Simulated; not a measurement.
# Cs2Hg: a closer look at a trial structure

Program: an electronic-structure code. Level of theory: DFT PBE, scalar-relativistic, plane waves, PAW. These are calculated values, not measurements.

## Step 1: Starting point

Symmetry: Fm-3m, No. 225, cubic system. The conventional cell has a = 9.420 Å, b = 9.420 Å, c = 9.420 Å, α = 90.00°, β = 90.00°, γ = 90.00°. Cs (site symmetry -43m) has 4 Hg at 4.08 Å as nearest neighbours. Hg (site symmetry m-3m) has 8 Cs at 4.08 Å as nearest neighbours.

Coordinates:

```cif
data_structure
_symmetry_space_group_name_H-M 'P 1'
_symmetry_Int_Tables_number 1
_cell_length_a 6.6611
_cell_length_b 6.6611
_cell_length_c 6.6611
_cell_angle_alpha 60.000
_cell_angle_beta 60.000
_cell_angle_gamma 60.000
_cell_volume 208.99
loop_
_atom_site_label
_atom_site_type_symbol
_atom_site_fract_x
_atom_site_fract_y
_atom_site_fract_z
_atom_site_occupancy
Cs1 Cs 0.75000 0.75000 0.75000 1
Cs2 Cs 0.25000 0.25000 0.25000 1
Hg1 Hg 0.00000 0.00000 0.00000 1
```

The cell was relaxed beforehand at this level, from an invented guess; it needn't be the stable form of this composition. At a tolerance of 0.05 Å it has space group Fm-3m (No. 225); it has 69.66 Å³/atom, an uncorrected energy of -0.16 eV/atom over the elements.

## Step 2: Static run: bands, density of states and charges

File input.yaml:

```yaml
crystal:
  lattice:
    - [0.0, 4.7101110018, 4.7101110018]
    - [4.7101110018, 0.0, 4.7101110018]
    - [4.7101110018, 4.7101110018, 0.0]
  atoms:
    - { symbol: Cs, position: [0.75, 0.75, 0.75] }
    - { symbol: Cs, position: [0.25, 0.25, 0.25] }
    - { symbol: Hg, position: [0.0, 0.0, 0.0] }
basis:
  ecutwfc: 420
kpoints:
  mp_grid: { grid: [8, 8, 8] }
  band_path:
    path:
      - [[0.0, 0.0, 0.0], [0.5, 0.0, 0.5], [0.625, 0.25, 0.625]]
      - [[0.375, 0.375, 0.75], [0.0, 0.0, 0.0], [0.5, 0.5, 0.5], [0.5, 0.25, 0.75], [0.5, 0.0, 0.5]]
    npoints: 14
hamiltonian:
  xc: pbe
scf:
  occupations: { method: gaussian, width: 0.1 }
  n_extra_bands: 7
output:
  forces: true
  stress: true
  eigenvalues: true
  populations: true
  dos: { projected: true, de: 0.02, nscf_kmesh: { grid: [10, 10, 10] } }
  bader: true
  write_density: true
  write_potential: true
  elf: true
  volumetric_format: npy
```

Started as:

```bash
dft run input.yaml --threads 1 --pin off --max-ram 2048MiB --backend cpu --events-out ev --progress --plain --runs-dir out
```

Q: Estimate wall time and peak memory on 1 thread of Arm Neoverse V1, shared host.

About 39 s, with a peak of 0.56 GiB.
